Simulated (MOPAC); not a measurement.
**CH7AlGe (SMILES [AlH2][CH2][GeH3]) at PM6**

Wanted: a structure relaxation of CH7AlGe. 

The results are computed with MOPAC 23.2.5.

9 further runs of the same task are left out: 9 set aside as unsound or not needed.

## 1. Starting point

The species is CH7AlGe (10 atoms), meant as a singlet with charge 0. SMILES: `[AlH2][CH2][GeH3]`. All atoms were displaced at random from a relaxed shape. The run starts from this shape.

Bond lengths: Al1–C2 1.941 Å, C2–Ge3 1.953 Å, Al1–H4 1.602 Å, Al1–H5 1.596 Å, C2–H6 1.108 Å, C2–H7 1.100 Å, Ge3–H8 1.544 Å, Ge3–H9 1.544 Å, Ge3–H10 1.534 Å. Some angles: Al1–C2–Ge3 113.7°, Al1–C2–H6 110.2°, Al1–C2–H7 112.2°, Ge3–C2–H6 105.4°, Ge3–C2–H7 106.7°, C2–Al1–H4 119.1°, C2–Al1–H5 120.2°, C2–Ge3–H8 110.0°, C2–Ge3–H9 110.2°, C2–Ge3–H10 111.6°.

## 2. A geometry optimisation at PM6

Input file calc.mop:

```
singlet gradients ef bonds disp cycles=300 gnorm=0.05 pm6 aux(precision=6) t=10m threads=1
optimise of CH7AlGe

Al    -1.453073 1     0.301430 1    -1.054433 1
C      0.443675 1     0.223753 1    -0.649844 1
Ge     0.834201 1    -0.377756 1     1.166747 1
H     -2.169665 1    -0.988553 1    -1.678507 1
H     -2.286225 1     1.628671 1    -0.749919 1
H      0.893176 1     1.233126 1    -0.729001 1
H      0.986962 1    -0.449082 1    -1.329133 1
H      0.259330 1    -1.793377 1     1.390461 1
H      0.181250 1     0.572161 1     2.193926 1
H      2.344477 1    -0.424292 1     1.432602 1
```

The run is started by

```console
mopac calc.mop
```

calc.out:

```text
MOPAC v23.2.5
PM6 CALCULATION RESULTS

 *  PM6        - The PM6 Hamiltonian to be used
 *  SINGLET    - SPIN STATE DEFINED AS A SINGLET
 *  EF         - USE EF ROUTINE FOR MINIMUM SEARCH
 *  THREADS=1  - MULTI-THREADING NOT USED
 *  CYCLES=    - DO A MAXIMUM OF 300 STEPS
 *  GNORM      - EXIT WHEN GRADIENT NORM DROPS BELOW 0.050
 *  AUX        - OUTPUT AUXILIARY INFORMATION
 *  GRADIENTS  - ALL GRADIENTS TO BE PRINTED
 *  DISP       - PRINT DISPERSION AND HYDROGEN BOND ENERGIES
 *  BONDS      - FINAL BOND-ORDER MATRIX TO BE PRINTED
singlet gradients ef bonds disp cycles=300 gnorm=0.05 pm6 aux(precision=6) t=10m threads=1
 optimise of CH7AlGe

   ATOM   CHEMICAL          X               Y               Z
  NUMBER   SYMBOL      (ANGSTROMS)     (ANGSTROMS)     (ANGSTROMS)

     1      Al         -1.45307300  *   0.30143000  *  -1.05443300  *
     2       C          0.44367500  *   0.22375300  *  -0.64984400  *
     3      Ge          0.83420100  *  -0.37775600  *   1.16674700  *
     4       H         -2.16966500  *  -0.98855300  *  -1.67850700  *
     5       H         -2.28622500  *   1.62867100  *  -0.74991900  *
     6       H          0.89317600  *   1.23312600  *  -0.72900100  *
     7       H          0.98696200  *  -0.44908200  *  -1.32913300  *
     8       H          0.25933000  *  -1.79337700  *   1.39046100  *
     9       H          0.18125000  *   0.57216100  *   2.19392600  *
    10       H          2.34447700  *  -0.42429200  *   1.43260200  *

          CARTESIAN COORDINATES

    NO.       ATOM           X           Y           Z

     1        Al         -1.4531      0.3014     -1.0544
     2         C          0.4437      0.2238     -0.6498
     3        Ge          0.8342     -0.3778      1.1667
     4         H         -2.1697     -0.9886     -1.6785
     5         H         -2.2862      1.6287     -0.7499
     6         H          0.8932      1.2331     -0.7290
     7         H          0.9870     -0.4491     -1.3291
     8         H          0.2593     -1.7934      1.3905
     9         H          0.1812      0.5722      2.1939
    10         H          2.3445     -0.4243      1.4326

           Empirical Formula: C H7 Al Ge  =    10 atoms

      MOLECULAR POINT GROUP   :   Cs

 SINGLET STATE CALCULATION

      RHF CALCULATION, NO. OF DOUBLY OCCUPIED LEVELS = 9

          Geometry optimization using EF

          DIAGONAL MATRIX USED AS START HESSIAN

 CYCLE:     1 TIME:   0.004 TIME LEFT: 10.00M  GRAD.:    43.474 HEAT:  67.13394
 CYCLE:     2 TIME:   0.000 TIME LEFT: 10.00M  GRAD.:    41.213 HEAT:  66.04818
 CYCLE:     3 TIME:   0.004 TIME LEFT: 10.00M  GRAD.:    43.586 HEAT:  65.58956
 CYCLE:     4 TIME:   0.000 TIME LEFT: 10.00M  GRAD.:    24.911 HEAT:  64.70768
 CYCLE:     5 TIME:   0.000 TIME LEFT: 10.00M  GRAD.:    16.793 HEAT:  64.35438
 CYCLE:     6 TIME:   0.004 TIME LEFT: 10.00M  GRAD.:    13.046 HEAT:  64.08247
 CYCLE:     7 TIME:   0.000 TIME LEFT: 10.00M  GRAD.:    13.991 HEAT:  63.68175
 CYCLE:     8 TIME:   0.000 TIME LEFT: 10.00M  GRAD.:    16.970 HEAT:  63.09397
 CYCLE:     9 TIME:   0.000 TIME LEFT: 10.00M  GRAD.:    17.521 HEAT:  62.71221
 CYCLE:    10 TIME:   0.004 TIME LEFT: 10.00M  GRAD.:    15.180 HEAT:  62.29353
 CYCLE:    11 TIME:   0.000 TIME LEFT: 10.00M  GRAD.:    15.234 HEAT:  61.93784
 CYCLE:    12 TIME:   0.000 TIME LEFT: 10.00M  GRAD.:    13.281 HEAT:  61.73994
 CYCLE:    13 TIME:   0.004 TIME LEFT: 10.00M  GRAD.:    10.883 HEAT:  61.55690
 CYCLE:    14 TIME:   0.000 TIME LEFT: 10.00M  GRAD.:     9.038 HEAT:  61.42598
 CYCLE:    15 TIME:   0.000 TIME LEFT: 10.00M  GRAD.:     6.528 HEAT:  61.26669
 CYCLE:    16 TIME:   0.000 TIME LEFT: 10.00M  GRAD.:     3.592 HEAT:  61.19979
 CYCLE:    17 TIME:   0.004 TIME LEFT: 10.00M  GRAD.:     1.286 HEAT:  61.18169
 CYCLE:    18 TIME:   0.000 TIME LEFT: 10.00M  GRAD.:     0.828 HEAT:  61.17909
 CYCLE:    19 TIME:   0.000 TIME LEFT: 10.00M  GRAD.:     0.675 HEAT:  61.17805
 CYCLE:    20 TIME:   0.004 TIME LEFT: 10.00M  GRAD.:     0.537 HEAT:  61.17727
 CYCLE:    21 TIME:   0.000 TIME LEFT: 10.00M  GRAD.:     0.327 HEAT:  61.17663
 CYCLE:    22 TIME:   0.000 TIME LEFT: 10.00M  GRAD.:     0.175 HEAT:  61.17638
 CYCLE:    23 TIME:   0.000 TIME LEFT: 10.00M  GRAD.:     0.118 HEAT:  61.17630
 CYCLE:    24 TIME:   0.004 TIME LEFT: 10.00M  GRAD.:     0.109 HEAT:  61.17627
 CYCLE:    25 TIME:   0.000 TIME LEFT: 10.00M  GRAD.:     0.124 HEAT:  61.17621
 CYCLE:    26 TIME:   0.000 TIME LEFT: 10.00M  GRAD.:     0.147 HEAT:  61.17612
 CYCLE:    27 TIME:   0.004 TIME LEFT: 10.00M  GRAD.:     0.148 HEAT:  61.17604
 CYCLE:    28 TIME:   0.000 TIME LEFT: 10.00M  GRAD.:     0.130 HEAT:  61.17599
 CYCLE:    29 TIME:   0.000 TIME LEFT: 10.00M  GRAD.:     0.119 HEAT:  61.17596
 CYCLE:    30 TIME:   0.000 TIME LEFT: 10.00M  GRAD.:     0.114 HEAT:  61.17592
 CYCLE:    31 TIME:   0.004 TIME LEFT: 10.00M  GRAD.:     0.102 HEAT:  61.17589
 CYCLE:    32 TIME:   0.000 TIME LEFT: 10.00M  GRAD.:     0.074 HEAT:  61.17586
 CYCLE:    33 TIME:   0.000 TIME LEFT: 10.00M  GRAD.:     0.048 HEAT:  61.17585

     GRADIENT =  0.04813 IS LESS THAN CUTOFF =  0.05000

 -------------------------------------------------------------------------------
 singlet gradients ef bonds disp cycles=300 gnorm=0.05 pm6 aux(precision=6) t=10m threads=1
 optimise of CH7AlGe

     GEOMETRY OPTIMISED USING EIGENVECTOR FOLLOWING (EF).
     SCF FIELD WAS ACHIEVED

                              PM6 CALCULATION

          FINAL HEAT OF FORMATION =         61.17585 KCAL/MOL =     255.95974 KJ/MOL

          TOTAL ENERGY            =      -7992.00555 KCAL/MOL = ELECTRONIC ENERGY + CORE-CORE REPULSION
          ENERGY OF ATOMS         =       8053.18140 KCAL/MOL
                              SUM =         61.17585 KCAL/MOL
          DISPERSION ENERGY       =          0.00000 KCAL/MOL
                              SUM =         61.17585 KCAL/MOL = FINAL HEAT OF FORMATION

          TOTAL ENERGY            =       -346.56616 EV
          ELECTRONIC ENERGY       =      -1109.97372 EV
          CORE-CORE REPULSION     =        763.40756 EV
          COSMO AREA              =        128.10 SQUARE ANGSTROMS
          COSMO VOLUME            =        123.06 CUBIC ANGSTROMS

          GRADIENT NORM           =          0.04813          =       0.01522 PER ATOM
          IONIZATION POTENTIAL    =         10.047244 EV
          HOMO LUMO ENERGIES (EV) =        -10.047  1.106
          NO. OF FILLED LEVELS    =          9
          MOLECULAR WEIGHT        =        118.6378         POINT GROUP:  Cs

          MOLECULAR DIMENSIONS (Angstroms)

            Atom       Atom       Distance
            H    10    H     4     5.04183
            H     6    H     8     3.80700
            H     7    H     5     3.43211

          SCF CALCULATIONS        =         34

          WALL-CLOCK TIME         =      0.047 SECONDS
          COMPUTATION TIME        =      0.041 SECONDS

       FINAL  POINT  AND  DERIVATIVES

   PARAMETER     ATOM    TYPE            VALUE        GRADIENT
      1          1 Al    CARTESIAN X    -1.305890      0.012813  KCAL/ANGSTROM
      2          1 Al    CARTESIAN Y     0.227491      0.004735  KCAL/ANGSTROM
      3          1 Al    CARTESIAN Z    -0.825751      0.007075  KCAL/ANGSTROM
      4          2  C    CARTESIAN X     0.628792      0.006227  KCAL/ANGSTROM
      5          2  C    CARTESIAN Y     0.281962     -0.003462  KCAL/ANGSTROM
      6          2  C    CARTESIAN Z    -0.771743     -0.009894  KCAL/ANGSTROM
      7          3 Ge    CARTESIAN X     0.673605      0.014531  KCAL/ANGSTROM
      8          3 Ge    CARTESIAN Y    -0.354701      0.001223  KCAL/ANGSTROM
      9          3 Ge    CARTESIAN Z     1.076693     -0.010917  KCAL/ANGSTROM
     10          4  H    CARTESIAN X    -2.023237      0.004232  KCAL/ANGSTROM
     11          4  H    CARTESIAN Y    -1.084770      0.002367  KCAL/ANGSTROM
     12          4  H    CARTESIAN Z    -1.292674     -0.001557  KCAL/ANGSTROM
     13          5  H    CARTESIAN X    -2.121413     -0.001154  KCAL/ANGSTROM
     14          5  H    CARTESIAN Y     1.497707      0.003044  KCAL/ANGSTROM
     15          5  H    CARTESIAN Z    -0.405961     -0.001338  KCAL/ANGSTROM
     16          6  H    CARTESIAN X     1.040498     -0.013910  KCAL/ANGSTROM
     17          6  H    CARTESIAN Y     1.286906      0.005537  KCAL/ANGSTROM
     18          6  H    CARTESIAN Z    -0.903185     -0.007728  KCAL/ANGSTROM
     19          7  H    CARTESIAN X     1.104147     -0.001693  KCAL/ANGSTROM
     20          7  H    CARTESIAN Y    -0.397989     -0.002793  KCAL/ANGSTROM
     21          7  H    CARTESIAN Z    -1.484732     -0.002030  KCAL/ANGSTROM
     22          8  H    CARTESIAN X     0.063541     -0.006614  KCAL/ANGSTROM
     23          8  H    CARTESIAN Y    -1.753147      0.004718  KCAL/ANGSTROM
     24          8  H    CARTESIAN Z     1.171421      0.020633  KCAL/ANGSTROM
     25          9  H    CARTESIAN X    -0.045826      0.008830  KCAL/ANGSTROM
     26          9  H    CARTESIAN Y     0.631340     -0.010497  KCAL/ANGSTROM
     27          9  H    CARTESIAN Z     1.997229      0.003446  KCAL/ANGSTROM
     28         10  H    CARTESIAN X     2.153938     -0.023262  KCAL/ANGSTROM
     29         10  H    CARTESIAN Y    -0.415434     -0.004873  KCAL/ANGSTROM
     30         10  H    CARTESIAN Z     1.450187      0.002312  KCAL/ANGSTROM

   ATOM   CHEMICAL          X               Y               Z
  NUMBER   SYMBOL      (ANGSTROMS)     (ANGSTROMS)     (ANGSTROMS)

     1      Al         -1.30588996  *   0.22749092  *  -0.82575127  *
     2       C          0.62879223  *   0.28196153  *  -0.77174348  *
     3      Ge          0.67360480  *  -0.35470061  *   1.07669324  *
     4       H         -2.02323738  *  -1.08477015  *  -1.29267410  *
     5       H         -2.12141263  *   1.49770671  *  -0.40596068  *
     6       H          1.04049754  *   1.28690566  *  -0.90318482  *
     7       H          1.10414661  *  -0.39798870  *  -1.48473240  *
     8       H          0.06354115  *  -1.75314677  *   1.17142054  *
     9       H         -0.04582638  *   0.63133966  *   1.99722872  *
    10       H          2.15393760  *  -0.41543374  *   1.45018719  *

                             CARTESIAN COORDINATES

   1   Al       -1.305889958     0.227490924    -0.825751270
   2    C        0.628792231     0.281961530    -0.771743476
   3   Ge        0.673604803    -0.354700613     1.076693240
   4    H       -2.023237376    -1.084770146    -1.292674104
   5    H       -2.121412630     1.497706715    -0.405960681
   6    H        1.040497539     1.286905657    -0.903184822
   7    H        1.104146606    -0.397988704    -1.484732404
   8    H        0.063541153    -1.753146765     1.171420538
   9    H       -0.045826380     0.631339661     1.997228718
  10    H        2.153937598    -0.415433736     1.450187188

           Empirical Formula: C H7 Al Ge  =    10 atoms

      MOLECULAR POINT GROUP   :   Cs

                  EIGENVALUES
 -23.62148 -18.74928 -15.14621 -14.17695 -12.48726 -11.61562 -11.49229 -11.32171
 -10.04724   1.10611   1.68439   2.53171   2.65900   3.51065   3.99642   5.38878
   5.86922   6.56818   7.06329 108.23868 108.36237 108.80151 110.18149 110.19944

              NET ATOMIC CHARGES AND DIPOLE CONTRIBUTIONS

  ATOM NO.   TYPE          CHARGE      No. of ELECS.   s-Pop       p-Pop       d-Pop
    1         Al           0.374778        2.6252     1.04642     1.54281     0.03599
    2          C          -0.595099        4.5951     1.10059     3.49451
    3         Ge          -0.265071        4.2651     1.19417     3.07090
    4          H          -0.091000        1.0910     1.09100
    5          H          -0.091014        1.0910     1.09101
    6          H           0.172140        0.8279     0.82786
    7          H           0.172161        0.8278     0.82784
    8          H           0.103419        0.8966     0.89658
    9          H           0.103299        0.8967     0.89670
   10          H           0.116387        0.8836     0.88361
 DIPOLE           X         Y         Z       TOTAL
 POINT-CHG.    -0.208    -0.180     0.500     0.571
 HYBRID         0.436    -0.018     0.105     0.449
 SUM            0.229    -0.199     0.605     0.676

          ATOMIC ORBITAL ELECTRON POPULATIONS

     Atom    s        px        py        pz      x^2-y^2     xz        z^2       yz        xy
    1 Al   1.04642   0.66153   0.72334   0.15794   0.01031   0.00673   0.00478   0.00269   0.01149
    2  C   1.10059   1.28506   1.16342   1.04603
    3 Ge   1.19417   1.07519   1.04320   0.95251
    4  H   1.09100
    5  H   1.09101
    6  H   0.82786
    7  H   0.82784
    8  H   0.89658
    9  H   0.89670
   10  H   0.88361

          BONDING CONTRIBUTION OF EACH M.O.

  2.0145  1.8602  1.8388  1.9565  2.0221  2.0274  2.0830  2.0332  1.8705 -0.4510
 -1.8962 -1.9417 -1.7693 -2.0418 -2.0736 -1.7377 -1.8338 -1.9278 -1.9174 -0.0023
 -0.0193 -0.0197 -0.0386 -0.0362

            (VALENCIES)   BOND ORDERS

     1 Al     (3.025)     4  H 0.963     5  H 0.963     2  C 0.961     3 Ge 0.100    10  H 0.013

     2  C     (3.848)     1 Al 0.961     6  H 0.953     7  H 0.953     3 Ge 0.936     4  H 0.012     5  H 0.012

     3 Ge     (3.944)     8  H 0.971     9  H 0.971    10  H 0.962     2  C 0.936     1 Al 0.100

     4  H     (0.992)     1 Al 0.963     5  H 0.013     2  C 0.012

     5  H     (0.992)     1 Al 0.963     4  H 0.013     2  C 0.012

     6  H     (0.970)     2  C 0.953

     7  H     (0.970)     2  C 0.953

     8  H     (0.989)     3 Ge 0.971

     9  H     (0.989)     3 Ge 0.971

    10  H     (0.986)     3 Ge 0.962     1 Al 0.013

 *                    *
 * JOB ENDED NORMALLY *
 *                    *

 TOTAL JOB TIME:             0.05 SECONDS

 == MOPAC DONE ==
```

Wall time 0.06 s (1 thread of Intel Xeon 6975P-C (Granite Rapids), shared host).

The path in brief:

```
step  energy from the first frame kept (eV)  largest force (eV/Å)
   0                                 0.0000                0.8800
   2                                -0.0670                1.0198
   4                                -0.1205                0.3491
   6                                -0.1497                0.3227
   8                                -0.1917                0.4422
  10                                -0.2253                0.4930
  12                                -0.2418                0.2557
  14                                -0.2544                0.1646
  16                                -0.2581                0.0303
  18                                -0.2583                0.0161
  20                                -0.2583                0.0082
  22                                -0.2583                0.0027
  24                                -0.2584                0.0025
  26                                -0.2584                0.0030
  28                                -0.2584                0.0022
  30                                -0.2584                0.0023
  32                                -0.2584                0.0010
```

After the run. Bond lengths: Al1–C2 1.936 Å, C2–Ge3 1.956 Å, Al1–H4 1.567 Å, Al1–H5 1.567 Å, C2–H6 1.094 Å, C2–H7 1.094 Å, Ge3–H8 1.529 Å, Ge3–H9 1.529 Å, Ge3–H10 1.528 Å. Some angles: Al1–C2–Ge3 92.3°, Al1–C2–H6 113.5°, Al1–C2–H7 113.5°, Ge3–C2–H6 113.8°, Ge3–C2–H7 113.8°, C2–Al1–H4 119.3°, C2–Al1–H5 119.3°, C2–Ge3–H8 110.3°, C2–Ge3–H9 110.4°, C2–Ge3–H10 105.4°.

## 3. What came out

At PM6:

```
               quantity          value
total energy at the end   -12.73607 Eh
          dipole moment         0.68 D
            HOMO energy      -10.05 eV
            LUMO energy        1.11 eV
          HOMO–LUMO gap       11.15 eV
      heat of formation  61.2 kcal/mol
```

In words: At the final geometry: Bond lengths: Al1–C2 1.936 Å, C2–Ge3 1.956 Å, Al1–H4 1.567 Å, Al1–H5 1.567 Å, C2–H6 1.094 Å, C2–H7 1.094 Å, Ge3–H8 1.529 Å, Ge3–H9 1.529 Å, Ge3–H10 1.528 Å. Some angles: Al1–C2–Ge3 92.3°, Al1–C2–H6 113.5°, Al1–C2–H7 113.5°, Ge3–C2–H6 113.8°, Ge3–C2–H7 113.8°, C2–Al1–H4 119.3°, C2–Al1–H5 119.3°, C2–Ge3–H8 110.3°, C2–Ge3–H9 110.4°, C2–Ge3–H10 105.4°. The optimisation took 32 steps and changed the energy by -0.258 eV.
